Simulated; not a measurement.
Predict the output of the script below (the DFT code, driven from Python).

Script `bde.py`:
```python
# -*- coding: utf-8 -*-
"""Cost of removing each kind of hydrogen from C3H7FSn, fragments frozen."""

import dft as az


def total_energy(molecule, charge=0, unpaired=0):
    calc = molecule.calculation().basis(gaussian="def2-SVPD").functional("r2scan0")
    if charge:
        calc = calc.charge(charge)
    if unpaired:
        calc = calc.spin("collinear", total=unpaired)
    return calc.run(threads=1).report["free_energy_ev"]

GEOMETRY = """
C    -1.79030    0.23200   -0.60830
Sn   -0.27770   -1.10270   -0.12280
C     1.20470   -0.07140    0.94770
C     1.96090    0.97550    0.42960
F     1.60360    1.39270   -0.83980
H    -2.63330   -0.23850   -1.18470
H    -2.23900    0.70460    0.31510
H    -1.38650    1.11200   -1.25150
H     0.41450   -1.74180   -1.54970
H    -0.92130   -2.39190    0.88600
H     1.46810   -0.40580    1.98690
H     2.67320    1.48020    1.02560
"""

def without(molecule, index):
    rest = az.Crystal.molecule()
    for i, site in enumerate(molecule.cartesian_sites):
        if i != index:
            rest = rest.atom(site.symbol, site.position_ang)
    return rest


def main():
    system = az.Crystal.molecule()
    for line in GEOMETRY.strip().splitlines():
        symbol, *xyz = line.split()
        system = system.atom(symbol, [float(v) for v in xyz])

    whole = total_energy(system, 0)
    hydrogen = total_energy(az.Crystal.molecule().atom("H", (0, 0, 0)), 0, 1)
    print(f"E(molecule) = {whole:.5f} eV, E(H) = {hydrogen:.5f} eV")
    for index in [7, 9, 10]:
        radical = total_energy(without(system, index), 0, 1)
        print(f"H{index}: homolysis {23.060548 * (radical + hydrogen - whole):.1f} kcal/mol")
        anion = total_energy(without(system, index), -1)
        print(f"H{index}: loss of a proton {23.060548 * (anion - whole):.1f} kcal/mol")


if __name__ == "__main__":
    main()
```

Running `python bde.py` prints:
```text
E(molecule) = -11764.85173 eV, E(H) = -13.58464 eV
H7: homolysis 109.6 kcal/mol
H7: loss of a proton 406.7 kcal/mol
H9: homolysis 77.3 kcal/mol
H9: loss of a proton 371.1 kcal/mol
H10: homolysis 112.1 kcal/mol
H10: loss of a proton 397.7 kcal/mol
```

Total energies depend on the basis set; only differences at equal settings carry meaning. The geometry is a force-field or estimated start, not a minimum of this method, and the basis set is short of its limit. All parts are taken at fixed geometry, without zero-point energy. def2 sets replace the cores of elements past krypton by effective core potentials. The expectation value of S² is noticeably off S(S+1) in at least one run, so that state is spin-contaminated. The spin-orbit lowering of heavy atoms is left out. It ran for 3.7 min on 1 thread of Arm Neoverse V1 (shared host), peak memory 0.9 GiB.

(A comment or docstring line of the script was reworded after the run, the code is as it ran; lines on the test bed's own set-up are left out of the output.)
